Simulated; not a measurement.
# NbAs3Ru: a trial structure relaxed, part 2 of 3

The task: take a trial cell of NbAs3Ru to zero force and stress.

DFT PBE, scalar-relativistic, plane waves, PAW. The steps go on from the part before.

### 4 Spin check on a coarse mesh

Contents of input.yaml:

```yaml
crystal:
  lattice:
    - [4.8991049667, 0.0, 0.0]
    - [0.0, 4.8991049667, 0.0]
    - [0.0, 0.0, 4.8991049667]
  atoms:
    - { symbol: Nb, position: [0.5, 0.5, 0.5], spin: 1.0 }
    - { symbol: As, position: [0.0, 0.5, 0.5] }
    - { symbol: As, position: [0.5, 0.0, 0.5] }
    - { symbol: As, position: [0.5, 0.5, 0.0] }
    - { symbol: Ru, position: [0.0, 0.0, 0.0], spin: 1.0 }
basis:
  ecutwfc: 420
kpoints:
  mp_grid: { grid: [4, 4, 4] }
hamiltonian:
  xc: pbe
scf:
  occupations: { method: gaussian, width: 0.1 }
  lower_state_search: "off"
output:
  forces: true
  stress: true
  eigenvalues: true
  populations: true
magnetization:
  spin_polarized: true
```

Run with:

```sh
dft run input.yaml --threads 1 --pin off --max-ram 2048MiB --backend cpu --events-out ev --progress --plain --runs-dir out
```

The program printed, shortened:

```text
[...]
SCF converged after 16 iterations
Magnetization: 2.1635 μB (38.0818 up, 35.9182 down)
Absolute magnetization: 2.9086 μB (∫|ρ↑−ρ↓|, with the PAW one-centre terms)
Spin contamination: 0.2233 ħ² per cell (⟨S²⟩ above its minimum at these occupations)
[...]
        0.000000       1.406702       0.000000
        0.000000       0.000000       1.406702
  P = ⅓ Tr σ = 1.4067 GPa (14.067 kbar)
--- Band table (eV; the first three rows and the last of 20) ---
[...]
--- Löwdin populations: 5 sites ---
  site symbol       q [e]    m [muB]
     0     Nb     13.0795     0.1945
     1     As     15.0344    -0.1300
     2     As     15.0344    -0.1300
     3     As     15.0344    -0.1300
     4     Ru     15.6472     2.3604
  spilling = 0.002298 (of n_electrons = 74.000000)
```

Run time: 5.6 s. Hardware: 1 thread of Intel Xeon 6975P-C (Granite Rapids), shared host; peak memory 0.5 GiB.

Per atom:

```
atom  moment in the atom's sphere (μB)  Löwdin electrons
 Nb1                              0.11             13.08
 As2                             -0.06             15.03
 As3                             -0.06             15.03
 As4                             -0.06             15.03
 Ru5                              2.28             15.65
```

The Löwdin counts miss 0.17 of the 74 electrons, which the atomic orbitals do not span, so they are no charges.

The same cell is solved with trial moments on Nb and Ru. The largest site moment that stays is 2.28 μB and the cell's total 2.16 μB. The workflow keeps spin only above 0.25 μB on a site, so spin is kept from here on.

### 5 Full relaxation

The end of the coarse run is made exact in the group found at a tolerance of 0.06 Å and reduced to its primitive cell.

Contents of input.yaml:

```yaml
crystal:
  lattice:
    - [4.8991049667, 0.0, 0.0]
    - [0.0, 4.8991049667, 0.0]
    - [0.0, 0.0, 4.8991049667]
  atoms:
    - { symbol: Nb, position: [0.5, 0.5, 0.5], spin: 0.12 }
    - { symbol: As, position: [0.0, 0.5, 0.5] }
    - { symbol: As, position: [0.5, 0.0, 0.5] }
    - { symbol: As, position: [0.5, 0.5, 0.0] }
    - { symbol: Ru, position: [0.0, 0.0, 0.0], spin: 2.5 }
basis:
  ecutwfc: 420
kpoints:
  mp_grid: { grid: [8, 8, 8] }
hamiltonian:
  xc: pbe
scf:
  occupations: { method: gaussian, width: 0.1 }
output:
  forces: true
  stress: true
  eigenvalues: true
  populations: true
magnetization:
  spin_polarized: true
relax:
  adjacent_minimum: "off"
  f_tol: 0.01
  max_steps: 80
  cell: { stress_tol: 0.05 }
```

Run with:

```sh
dft run input.yaml --threads 1 --pin off --max-ram 2048MiB --backend cpu --events-out ev --progress --plain --runs-dir out
```

The program printed:

```text
Warning: RAYON_NUM_THREADS=1 ignored (pool sized by the plan → 1); use --threads N
Engine: dft, x86_64-unknown-linux-gnu
Pseudopotentials: kind: paw
Pseudopotential: Nb, paw, valence charge 13, recommended cutoff 420 eV (normal), Nb.paw
Pseudopotential: As, paw, valence charge 15, recommended cutoff 420 eV (normal), As.paw
Pseudopotential: Ru, paw, valence charge 16, recommended cutoff 420 eV (normal), Ru.paw
Functional definition: PBE
  parameter kappa = 0.804
  parameter beta = 0.06672455060314922
  exchange = pbe_x(kappa = kappa, mu = beta*pi^2/3)
  correlation = pbe_c(beta = beta)
Crystal: 5 atoms, lattice volume = 117.585 Å³
Basis set: ecut = 420 eV, 2325 PW (Γ), exchange–correlation on 72×72×72 points (8 copies of the dense FFT grid, shifted against one another)
Bands: 46, of which v1, the nominal top of the filled ones, is band 37 counted from 1 (36 counted from 0)
Symmetry: 48 space group operations
Space group: Pm-3m (ITA 221), of the structure as read, at distance tolerance 4.9e-5 Å
Magnetic group: BNS 221.92 (UNI 1594), of the structure as read, at distance tolerance 4.9e-5 Å
k-points: 35 of 512
Non-local potential: Nb, projectors of the file, l = 0: 3, l = 1: 2, l = 2: 2, l = 3: 1
Non-local potential: As, projectors of the file, l = 0: 2, l = 1: 2, l = 2: 3, l = 3: 1
Non-local potential: Ru, projectors of the file, l = 0: 3, l = 1: 2, l = 2: 2, l = 3: 1
PAW form: soft (Blöchl's): semilocal exchange-correlation on the pseudo side does not see the compensation charge
PAW one-centre angular grid: Nb, 590 points (default); XC on 64 Gauss nodes
PAW one-centre angular grid: As, 590 points (default); XC on 64 Gauss nodes
PAW one-centre angular grid: Ru, 590 points (default); XC on 64 Gauss nodes
Initial density: superposition of atomic densities (chi_scale 0.1, normalization cell, long waves kept (reshape's long-wave potential 0.00 eV rms))
Starting moments: Σ|m| = 2.62 μB on 2 of 5 sites
Initial wavefunctions: pseudopotential atomic-orbital guess
Functional: x = pbe(κ = 0.804, μ = 0.2195149727645171), c = pbe(β = 0.06672455060314922)
SCF iter   1: F=—  HF=-24995.757870 eV  |F-HF|=—  |Δ(HF+E_count)|=         —  Δρ=3.35e-2 (↑2.63e-2 ↓3.35e-2)  dr2=9.87e0  dr2_m=5.53e-2  M=2.462 μB ∫|m|=3.070 μB  β_m=0.30  ethr=3.10e-3  ⟨swp⟩=6.2  Hψ=11132  notcnv=0
Mixer restart at iter 1: flushing history
preconditioner: auto → Kerker (q_TF=auto, 2.526 Å⁻¹)  [metal: Δε(μ)=0.003 eV  Ē_g=6.446 eV  σ=0.100 eV  W_gap=0.02  n_scr=26 (ndim 8)  ℏωp=18.1 eV  f_vac=0.000  D(μ)=8.74/eV (n_scr^D=92)]
spin=Collinear: Kerker preconditioning applied to the charge; magnetization (m = ρ↑ − ρ↓) channel mixes plain (no charge-response kernel on spin).
SCF iter   2: F=—  HF=-24995.281809 eV  |F-HF|=—  |Δ(HF+E_count)|=   4.76e-1  Δρ=2.42e-2 (↑1.76e-2 ↓2.42e-2)  dr2=4.99e0  dr2_m=5.81e-2  M=2.427 μB ∫|m|=3.122 μB  β_m=0.60  ethr=3.10e-3  ⟨swp⟩=2.0  Hψ=4429  notcnv=1  defer=129
SCF iter   3: F=—  HF=-24994.313681 eV  |F-HF|=—  |Δ(HF+E_count)|=   9.68e-1  Δρ=1.18e-2 (↑6.75e-3 ↓1.18e-2)  dr2=3.04e-1  dr2_m=2.90e-2  M=2.281 μB ∫|m|=3.167 μB  β_m=0.80  ethr=3.10e-3  ⟨swp⟩=2.4  Hψ=4677  notcnv=0  defer=125
SCF iter   4: F=—  HF=-24994.478336 eV  |F-HF|=—  |Δ(HF+E_count)|=   1.65e-1  Δρ=3.48e-3 (↑2.11e-3 ↓3.48e-3)  dr2=3.13e-2  dr2_m=3.49e-3  M=2.188 μB ∫|m|=3.079 μB  β_m=0.90  ethr=4.10e-4  ⟨swp⟩=2.1  Hψ=6885  notcnv=0  defer=122
SCF iter   5: F=—  HF=-24994.498937 eV  |F-HF|=—  |Δ(HF+E_count)|=         —  Δρ=2.29e-3 (↑1.13e-3 ↓2.29e-3)  dr2=6.10e-3  dr2_m=2.70e-3  M=2.128 μB ∫|m|=2.990 μB  β_m=0.90  ethr=4.22e-5  ⟨swp⟩=2.0  Hψ=5890  notcnv=0  defer=122
Mixer restart at iter 5: flushing history
SCF iter   6: F=—  HF=-24994.498814 eV  |F-HF|=—  |Δ(HF+E_count)|=   1.23e-4  Δρ=6.70e-4 (↑6.70e-4 ↓5.89e-4)  dr2=1.20e-3  dr2_m=2.10e-4  M=2.123 μB ∫|m|=2.979 μB  β_m=0.87  ethr=8.25e-6  ⟨swp⟩=2.0  Hψ=5696  notcnv=0  defer=122
SCF iter   7: F=—  HF=-24994.498501 eV  |F-HF|=—  |Δ(HF+E_count)|=   3.13e-4  Δρ=2.35e-4 (↑2.35e-4 ↓1.94e-4)  dr2=2.45e-4  dr2_m=8.16e-6  M=2.124 μB ∫|m|=2.980 μB  β_m=0.80  ethr=1.62e-6  ⟨swp⟩=2.0  Hψ=5553  notcnv=0  defer=122
SCF iter   8: F=—  HF=-24994.498406 eV  |F-HF|=—  |Δ(HF+E_count)|=   9.57e-5  Δρ=1.07e-4 (↑8.98e-5 ↓1.07e-4)  dr2=8.44e-5  dr2_m=1.83e-6  M=2.126 μB ∫|m|=2.982 μB  β_m=0.90  ethr=3.30e-7  ⟨swp⟩=2.0  Hψ=5661  notcnv=0  defer=122
SCF iter   9: F=—  HF=-24994.498363 eV  |F-HF|=—  |Δ(HF+E_count)|=   4.30e-5  Δρ=7.66e-5 (↑4.84e-5 ↓7.66e-5)  dr2=3.55e-5  dr2_m=7.45e-7  M=2.128 μB ∫|m|=2.984 μB  β_m=0.95  ethr=1.14e-7  ⟨swp⟩=2.1  Hψ=5445  notcnv=0  defer=122
SCF iter  10: F=—  HF=-24994.498369 eV  |F-HF|=—  |Δ(HF+E_count)|=   6.05e-6  Δρ=4.17e-5 (↑2.69e-5 ↓4.17e-5)  dr2=7.41e-6  dr2_m=1.47e-7  M=2.128 μB ∫|m|=2.984 μB  β_m=0.94  ethr=4.80e-8  ⟨swp⟩=2.0  Hψ=5673  notcnv=0  defer=122
SCF iter  11: F=—  HF=-24994.498370 eV  |F-HF|=—  |Δ(HF+E_count)|=   1.50e-6  Δρ=1.59e-5 (↑8.27e-6 ↓1.59e-5)  dr2=9.75e-7  dr2_m=5.94e-8  M=2.128 μB ∫|m|=2.984 μB  β_m=0.97  ethr=1.00e-8  ⟨swp⟩=2.0  Hψ=5735  notcnv=0  defer=122
SCF iter  12: F=—  HF=-24994.498371 eV  |F-HF|=—  |Δ(HF+E_count)|=   3.18e-7  Δρ=9.01e-6 (↑2.03e-6 ↓9.01e-6)  dr2=2.66e-7  dr2_m=1.84e-8  M=2.128 μB ∫|m|=2.984 μB  β_m=0.98  ethr=1.32e-9  ⟨swp⟩=2.0  Hψ=4840  notcnv=0  defer=122
SCF iter  13: F=—  HF=-24994.498371 eV  |F-HF|=—  |Δ(HF+E_count)|=   4.50e-8  Δρ=2.23e-6 (↑1.35e-6 ↓2.23e-6)  dr2=3.55e-8  dr2_m=1.04e-9  M=2.128 μB ∫|m|=2.984 μB  β_m=0.99  ethr=3.60e-10  ⟨swp⟩=2.0  Hψ=3849  notcnv=0  defer=122
SCF iter  14: F=-24994.498371 eV  HF=-24994.498371 eV  |F-HF|=6.10e-8  |Δ(HF+E_count)|=   5.25e-9  Δρ=4.20e-6 (↑8.14e-7 ↓4.20e-6)  dr2=6.87e-8  dr2_m=3.71e-9  M=2.128 μB ∫|m|=2.984 μB  ethr=4.80e-11  ⟨swp⟩=8.3  Hψ=11103  notcnv=0
SCF 1 converged in 14 iterations: F = -24994.498371 eV  dr2 = 6.87e-8
relax step   1: F+E_penalty+E_count = -24994.49837053 eV  Δ(F+E_penalty+E_count) = +0.000e0 eV  max|allowed force component| = 5.233e-29 eV/Å  Δτ_max = 0.0000 Å  P = +1.756 GPa  Ω = 117.585 Å³  (14 SCF iters, dr2 threshold 1.00e-7 eV, accepted)
[... 19 lines left out ...]
relax step   2: F+E_penalty+E_count = -24994.51142988 eV  Δ(F+E_penalty+E_count) = -1.306e-2 eV  max|allowed force component| = 1.078e-29 eV/Å  Δτ_max = 0.0000 Å  P = -0.334 GPa  Ω = 120.756 Å³  energy of the carried Pulay correction = -5.491e-4 eV  (9 SCF iters, dr2 threshold 5.00e-7 eV, accepted)
[... 14 lines left out ...]
relax step   3: F+E_penalty+E_count = -24994.51208004 eV  Δ(F+E_penalty+E_count) = -6.502e-4 eV  max|allowed force component| = 1.249e-29 eV/Å  Δτ_max = 0.0000 Å  P = -0.012 GPa  Ω = 120.237 Å³  energy of the carried Pulay correction = -4.603e-4 eV  (9 SCF iters, dr2 threshold 2.79e-7 eV, accepted)
[... 14 lines left out ...]
relax step   4: F+E_penalty+E_count = -24994.51252998 eV  Δ(F+E_penalty+E_count) = -4.499e-4 eV  max|allowed force component| = 7.613e-30 eV/Å  Δτ_max = 0.0000 Å  P = -0.011 GPa  Ω = 120.237 Å³  stress off target by 1.08e-2 GPa  SCF on the basis re-selected at this cell (its energy is not comparable with the rows above)  (9 SCF iters)
basis re-selected at this cell: Δ(F+E_penalty+E_count) = -4.499e-4 eV, ΔP = +0.001 GPa vs the last step (what re-selecting the basis moved, of the pressure what is left beyond the Pulay correction that the steps carried, after the strain that the cell walked since its last selection, with what the two solves' SCF thresholds leave and, on support functions, any second-order correction that the steps lacked; it is no measure of the basis error at this ecutwfc). This SCF's stress stands 1.08e-2 GPa from its target on what of the cell is left free (relax.cell.stress_tol is 5.00e-2 GPa) and its largest allowed force component is 7.61e-30 eV/Å (relax.f_tol is 1.00e-2 eV/Å): within both
SCF converged after 9 iterations
Magnetization: 2.1512 μB (38.0756 up, 35.9244 down)
Absolute magnetization: 3.0524 μB (∫|ρ↑−ρ↓|, with the PAW one-centre terms)
Spin contamination: 0.3050 ħ² per cell (⟨S²⟩ above its minimum at these occupations)
Per-site moments (μB) at R_I (Å): [(0.12389366135407208, 1.017983099140375), (-0.07654954424295629, 1.017983099140375), (-0.07654954424295622, 1.017983099140375), (-0.07654954424295624, 1.017983099140375), (2.3397117141540718, 1.4396455050709134)]
Free energy (F): -24994.512530 eV
Harris-Foulkes:  -24994.512530 eV  (|F-HF|=3.64e-12)
Internal energy: -24994.498141 eV  (E = F + TS)
E sigma→0 (E₀):  -24994.505335 eV
Entropy (-TS):   -0.014389 eV (-2.878 meV/atom)
Fermi energy:    10.086454 eV
--- Per-component energies (eV) ---
  E_band       = -1132.076059
  E_kinetic    = 1214.855726
  E_local      = -8419.761384  (includes V_loc(G=0)·N_el)
  E_nonlocal   = -1542.371537
  E_hartree    = 3965.567572
  E_xc         = -597.916264
  E_vxc        = -681.600051  (∫ρ·V_xc dr)
  E_paw        = -12040.982871  (= ΣΔE_a)
  E_vpaw       = 365.666141  (= ΣTr[D̂ρ^β])
  E_aug_tail   = -0.000144  (compensation charges beyond the density's cutoff)
  E_ewald      = -7573.889239
  E_smearing   = -0.014389  (= −TS)
  E_closure    = -0.000000  (closes the sum)
  Σ components = -24994.512530   (vs F -24994.512530, Δ=0.00e0)
--- Forces (eV/Å), atoms counted from 1 ---
  atom   1  Nb    -0.00000000    -0.00000000     0.00000000
  atom   2  As     0.00000000     0.00000000     0.00000000
  atom   3  As     0.00000000     0.00000000    -0.00000000
  atom   4  As     0.00000000    -0.00000000     0.00000000
  atom   5  Ru     0.00000000     0.00000000    -0.00000000
  max |Σ_I F_I| component: 9.27e-30 eV/Å
--- Stress (GPa, compression-positive) ---
       -0.010792      -0.000000      -0.000000
       -0.000000      -0.010792      -0.000000
        0.000000      -0.000000      -0.010792
  P = ⅓ Tr σ = -0.0108 GPa (-0.108 kbar)
--- Band table (eV; the first three rows and the last of 70) ---
  k-point 0 ↑: bands = ["-62.7520", "-44.8736", "-32.8303", "-32.8303", "-32.8303", "-25.6997", "-25.6997", "-25.6981", "-25.6981", "-25.6981", "-25.6949", "-25.5833", "-25.5833", "-25.5833", "-25.5723", "-25.5723", "-25.5723", "-25.5683", "-25.5683", "-25.5633", "-21.0923", "-21.0923", "-21.0923", "-1.9904", "-0.1386", "-0.1386", "6.8942", "6.8942", "6.8942", "8.0406", "8.0406", "8.0406", "8.5389", "8.5389", "9.6951", "9.6951", "9.6951", "10.0155", "10.0155", "10.0155", "10.1604", "11.2140", "11.2140", "11.2140", "12.4105", "12.4105"]
[... 3 lines left out ...]
--- Relaxed structure (3 steps of the walk, 3 accepted, 1 SCFs on fresh bases) ---
  F+E_penalty+E_count = -24994.51252998 eV   max|allowed force component| = 7.613e-30 eV/Å   (the final SCF, on the basis selected at the relaxed cell)
  cell:  # Å, volume = 120.2375 Å³
    - [4.935675632195758, 3.209883240645393e-35, -1.2839532962581572e-34]
    - [3.209883240645393e-35, 4.935675632195758, 0.0]
    - [-1.2839532962581572e-34, 0.0, 4.935675632195758]
  atoms:
    - { symbol: Nb, position: [0.5, 0.5, 0.5] }
    - { symbol: As, position: [5.814881280223315e-36, 0.5, 0.5] }
    - { symbol: As, position: [0.5, -2.8306596373028287e-36, 0.5] }
    - { symbol: As, position: [0.5, 0.5, 1.1056464406061243e-36] }
    - { symbol: Ru, position: [-1.556094990483001e-36, 4.7450659742567155e-36, 2.866490771939598e-37] }
--- Löwdin populations: 5 sites ---
  site symbol       q [e]    m [muB]
     0     Nb     13.0311     0.2214
     1     As     15.0538    -0.1678
     2     As     15.0538    -0.1678
     3     As     15.0538    -0.1678
     4     Ru     15.6386     2.4326
  spilling = 0.002282 (of n_electrons = 74.000000)
```

It took 63 s on 1 thread of Intel Xeon 6975P-C (Granite Rapids), shared host; peak memory 0.69 GiB.

Step by step:

```csv
step,E - E(step 1) (eV/cell),largest force component (eV/Å),pressure (GPa),volume (Å³)
1,0.0000,0.0000,1.76,117.58
2,-0.0131,0.0000,-0.33,120.76
3,-0.0137,0.0000,-0.01,120.24
4,-0.0142,0.0000,-0.01,120.24
```

Step 1 is the start. Step 4 repeats the geometry before it on a plane-wave basis chosen anew for that cell, so its energy need not be comparable with the rows above.

|  | before | after | change |
| --- | --- | --- | --- |
| a (Å) | 4.899 | 4.936 | +0.7 % |
| b (Å) | 4.899 | 4.936 | +0.7 % |
| c (Å) | 4.899 | 4.936 | +0.7 % |
| volume (Å³/atom) | 23.52 | 24.05 | +2.3 % |
| shortest distance (Å) | 2.450 | 2.468 | +0.7 % |
| space group (0.01 Å) | Pm-3m | Pm-3m | same |

The run keeps the 48 symmetry operations of the start, so it could not have lowered the symmetry.

By site:

```
atom  moment in the atom's sphere (μB)  Löwdin electrons
 Nb1                              0.12             13.03
 As2                             -0.08             15.05
 As3                             -0.08             15.05
 As4                             -0.08             15.05
 Ru5                              2.34             15.64
```

The Löwdin counts miss 0.17 of the 74 electrons, which the atomic orbitals do not span, so they are no charges.

[end of part 2 of 3]
